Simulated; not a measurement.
# LiAlH4: the cost of one run

Method: DFT PBE, scalar-relativistic, plane waves, PAW.

## 1. The structure to begin with

Symmetry: P4_1, No. 76, tetragonal system. Conventional cell: a = 7.932 Å, b = 7.932 Å, c = 4.330 Å, α = 90.00°, β = 90.00°, γ = 90.00°. Around Li (site symmetry 1) lie 4 H at 1.19 to 1.62 Å. Around Al (site symmetry 1) lie 4 H at 1.29 to 1.73 Å. H (site symmetry 1) is surrounded by 1 Li at 1.19 Å and 1 Al at 1.66 Å. H (site symmetry 1) is surrounded by 1 Al at 1.41 Å and 1 Li at 1.45 Å. Around H (site symmetry 1) lie 1 Li at 1.19 Å. H (site symmetry 1) has 1 Al at 1.29 Å and 1 Li at 1.62 Å as nearest neighbours.

Coordinates:

```
CELL_PARAMETERS angstrom
7.93221 0.00000 0.00000
0.00000 7.93221 0.00000
0.00000 0.00000 4.33029
ATOMIC_POSITIONS crystal
Li 0.66924 0.16924 0.50000
Li 0.16924 0.33076 0.25000
Li 0.33076 0.83076 0.00000
Li 0.83076 0.66924 0.75000
Al 0.83076 0.33076 0.00000
Al 0.33076 0.16924 0.75000
Al 0.16924 0.66924 0.50000
Al 0.66924 0.83076 0.25000
H 0.75712 0.22308 0.30051
H 0.26234 0.72318 0.24075
H 0.73766 0.27682 0.74075
H 0.24288 0.77692 0.80051
H 0.54070 0.15831 0.64001
H 0.02648 0.66976 0.64458
H 0.66976 0.97352 0.39458
H 0.84169 0.54070 0.89001
H 0.97352 0.33024 0.14458
H 0.45930 0.84169 0.14001
H 0.33024 0.02648 0.89458
H 0.27682 0.26234 0.49075
H 0.77692 0.75712 0.55051
H 0.22308 0.24288 0.05051
H 0.72318 0.73766 0.99075
H 0.15831 0.45930 0.39001
```

The cell is invented: 4-connected net, bridging atoms on its edges, bridges bent (P4_1, No. 76). Lengths come from tabulated atomic sizes and are only a guess.

## 2. The guess as it stands, on a coarse mesh

Input file input.yaml:

```yaml
crystal:
  lattice:
    - [7.93221061, 0.0, 0.0]
    - [0.0, 7.93221061, 0.0]
    - [0.0, 0.0, 4.33029498]
  atoms:
    - { symbol: Li, position: [0.66924326, 0.16924326, 0.5] }
    - { symbol: Li, position: [0.16924326, 0.33075674, 0.25] }
    - { symbol: Li, position: [0.33075674, 0.83075674, 0.0] }
    - { symbol: Li, position: [0.83075674, 0.66924326, 0.75] }
    - { symbol: Al, position: [0.83075674, 0.33075674, 0.0] }
    - { symbol: Al, position: [0.33075674, 0.16924326, 0.75] }
    - { symbol: Al, position: [0.16924326, 0.66924326, 0.5] }
    - { symbol: Al, position: [0.66924326, 0.83075674, 0.25] }
    - { symbol: H, position: [0.75711703, 0.22308482, 0.3005101] }
    - { symbol: H, position: [0.26233778, 0.72318473, 0.24074746] }
    - { symbol: H, position: [0.73766222, 0.27681527, 0.74074746] }
    - { symbol: H, position: [0.24288297, 0.77691518, 0.8005101] }
    - { symbol: H, position: [0.54069827, 0.15830744, 0.6400072] }
    - { symbol: H, position: [0.02647607, 0.66975877, 0.64457918] }
    - { symbol: H, position: [0.66975877, 0.97352393, 0.39457918] }
    - { symbol: H, position: [0.84169256, 0.54069827, 0.8900072] }
    - { symbol: H, position: [0.97352393, 0.33024123, 0.14457918] }
    - { symbol: H, position: [0.45930173, 0.84169256, 0.1400072] }
    - { symbol: H, position: [0.33024123, 0.02647607, 0.89457918] }
    - { symbol: H, position: [0.27681527, 0.26233778, 0.49074746] }
    - { symbol: H, position: [0.77691518, 0.75711703, 0.5505101] }
    - { symbol: H, position: [0.22308482, 0.24288297, 0.0505101] }
    - { symbol: H, position: [0.72318473, 0.73766222, 0.99074746] }
    - { symbol: H, position: [0.15830744, 0.45930173, 0.3900072] }
basis:
  ecutwfc: 420
kpoints:
  mp_grid: { grid: [2, 2, 4] }
hamiltonian:
  xc: pbe
scf:
  occupations: { method: gaussian, width: 0.1 }
  lower_state_search: "off"
output:
  forces: true
  stress: true
  eigenvalues: true
```

Started as:

```sh
$ dft run input.yaml --threads 1 --pin off --max-ram 2560MiB --backend cpu --events-out ev --progress --plain --runs-dir out
```

Q: Estimate wall time and peak memory on 1 thread of Arm Neoverse V1, shared host.

About 7.8 s, with a peak of 0.4 GiB.
